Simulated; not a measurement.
# NbRe3: the cost of one run

Method: DFT PBEsol, scalar-relativistic, plane waves, PAW.

## Step 1: The structure to begin with

The structure is cubic, space group Pm-3m (No. 221). The conventional cell has a = 3.921 Å, b = 3.921 Å, c = 3.921 Å, α = 90.00°, β = 90.00°, γ = 90.00°. Around Nb (site symmetry m-3m) lie 12 Os at 2.77 Å. Around Os (site symmetry 4/mmm) lie 4 Nb at 2.77 Å and 8 Os at 2.77 Å.

Coordinates:

```cif
data_structure
_symmetry_space_group_name_H-M 'P 1'
_symmetry_Int_Tables_number 1
_cell_length_a 3.9211
_cell_length_b 3.9211
_cell_length_c 3.9211
_cell_angle_alpha 90.000
_cell_angle_beta 90.000
_cell_angle_gamma 90.000
_cell_volume 60.28
loop_
_atom_site_label
_atom_site_type_symbol
_atom_site_fract_x
_atom_site_fract_y
_atom_site_fract_z
_atom_site_occupancy
Nb1 Nb 0.00000 0.00000 0.00000 1
Os1 Os 0.00000 0.50000 0.50000 1
Os2 Os 0.50000 0.00000 0.50000 1
Os3 Os 0.50000 0.50000 0.00000 1
```

The structure comes from the Materials Project (structure only).

## Step 2: Substitution of an element, cell strained: Os → Re, first probe

The change: Re takes all sites of Os, and lengths are scaled by 1.021 as a first guess of the size; strain xx, yy, zz, yz, xz, xy = -2.7, -2.7, -2.7, +0.0, +0.0, +0.0 %.

Input file input.yaml:

```yaml
crystal:
  lattice:
    - [3.8957613846, 0.0, 0.0]
    - [0.0, 3.8957613846, 0.0]
    - [0.0, 0.0, 3.8957613846]
  atoms:
    - { symbol: Nb, position: [0.0, 0.0, 0.0] }
    - { symbol: Re, position: [0.0, 0.5, 0.5] }
    - { symbol: Re, position: [0.5, 0.0, 0.5] }
    - { symbol: Re, position: [0.5, 0.5, 0.0] }
basis:
  ecutwfc: 420
kpoints:
  mp_grid: { grid: [6, 6, 6] }
hamiltonian:
  xc: pbesol
scf:
  occupations: { method: gaussian, width: 0.1 }
output:
  forces: true
  stress: true
  eigenvalues: true
```

Launch:

```
$ dft run input.yaml --threads 1 --pin off --max-ram 1331MiB --backend cpu --events-out ev --progress --plain --runs-dir out
```

What time and memory should one allow on 1 thread of an x86-64 CPU, shared host?

About 4.4 s, with a peak of 0.36 GiB.
